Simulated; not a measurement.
# C2H5BO: the cost of one run

The runs use an electronic-structure code, Gaussian basis; PBE0-D4/def2-TZVP structures, single points in def2-TZVPP, no counterpoise correction.

Levels: SPW92, PBE-D4, BLYP-D4, r2SCAN-D4, B97M-V, PBE0-D4, B3LYP-D4, r2SCAN0-D4, BHLYP-D4, CAM-B3LYP-D4, wB97X-V, wB97M-V, B2PLYP, PBE-QIDH, RPA on PBE, Hartree-Fock, MP2, CCSD, CCSD(T).

Cores are frozen in the correlated methods. B3LYP uses VWN-RPA correlation. B2PLYP carries no dispersion term here.

56 further runs of the same task are left out: 56 set aside as unsound or not needed.

### Step 1. The system as given

The complex: 12 atoms, charge 0, spin multiplicity 1.

Atoms are counted from 1 here; the program's logs count them from 0.

Bond lengths: B1–O3 1.395 Å, B1–C4 1.533 Å, B1–C6 1.565 Å, O2–H5 0.964 Å, O2–H7 0.968 Å, O3–C4 1.468 Å, C4–H8 1.091 Å, C4–H9 1.088 Å, C6–H10 1.094 Å, C6–H11 1.094 Å, C6–H12 1.093 Å. Angles: O3–B1–C4 59.9°, O3–B1–C6 130.7°, C4–B1–C6 141.0°, H5–O2–H7 106.9°, B1–O3–C4 64.7°, B1–C4–O3 55.3°, B1–C4–H8 124.3°, B1–C4–H9 121.8°, O3–C4–H8 113.3°, O3–C4–H9 113.1°, H8–C4–H9 112.6°, B1–C6–H10 112.0°, B1–C6–H11 109.3°, B1–C6–H12 112.9°, H10–C6–H11 107.5°, H10–C6–H12 107.8°, H11–C6–H12 107.3°.

Geometry (Å):

```mol
C2H7BO2
  3D, bonds by distance, orders not assigned

 12 11  0  0  0  0  0  0  0  0999 V2000
   -0.1498   -0.1211   -0.0174 B   0  0
    1.4926    0.1133   -0.7023 O   0  0
   -0.1643   -1.4823    0.2874 O   0  0
    0.0164   -0.5848    1.4346 C   0  0
    2.0186    0.6313   -0.0827 H   0  0
   -1.1003    0.7333   -0.9209 C   0  0
    1.7971   -0.8034   -0.6321 H   0  0
    0.9783   -0.7109    1.9342 H   0  0
   -0.8212   -0.6068    2.1292 H   0  0
   -1.1077    0.3797   -1.9563 H   0  0
   -2.1231    0.6576   -0.5411 H   0  0
   -0.8364    1.7943   -0.9326 H   0  0
  1  3  8  0
  1  4  8  0
  1  6  8  0
  2  5  8  0
  2  7  8  0
  3  4  8  0
  4  8  8  0
  4  9  8  0
  6 10  8  0
  6 11  8  0
  6 12  8  0
M  END
```

Its parts: C2H5BO holds atoms 1, 3, 4, 6, 8, 9, 10, 11, 12; H2O holds atoms 2, 5, 7. Each part counts its atoms afresh in its own runs.

### Step 2. Relaxing C2H5BO alone

Contents of relax-a/in.yaml:

```yaml
crystal:
  periodic: [false, false, false]
  atoms:
    - {symbol: B, position_ang: [-0.149817, -0.121073, -0.017438]}
    - {symbol: O, position_ang: [-0.164277, -1.482288, 0.287362]}
    - {symbol: C, position_ang: [0.016362, -0.584763, 1.434647]}
    - {symbol: C, position_ang: [-1.100349, 0.733344, -0.920852]}
    - {symbol: H, position_ang: [0.978337, -0.710949, 1.934195]}
    - {symbol: H, position_ang: [-0.821209, -0.606776, 2.129174]}
    - {symbol: H, position_ang: [-1.107693, 0.379655, -1.956250]}
    - {symbol: H, position_ang: [-2.123108, 0.657622, -0.541104]}
    - {symbol: H, position_ang: [-0.836443, 1.794251, -0.932568]}
basis:
  gaussian: {orbitals: def2-TZVP}
hamiltonian: {xc: pbe0, dispersion: d4}
relax: {f_tol: 0.005, max_steps: 200}
```

On the command line:

```
$ dft run in.yaml --threads 4 --pin off --events-out ev --progress --plain --max-ram 9574MiB
```

**Question.** How long does this run take on 4 threads of Arm Neoverse V2, shared host?

About 19 s.
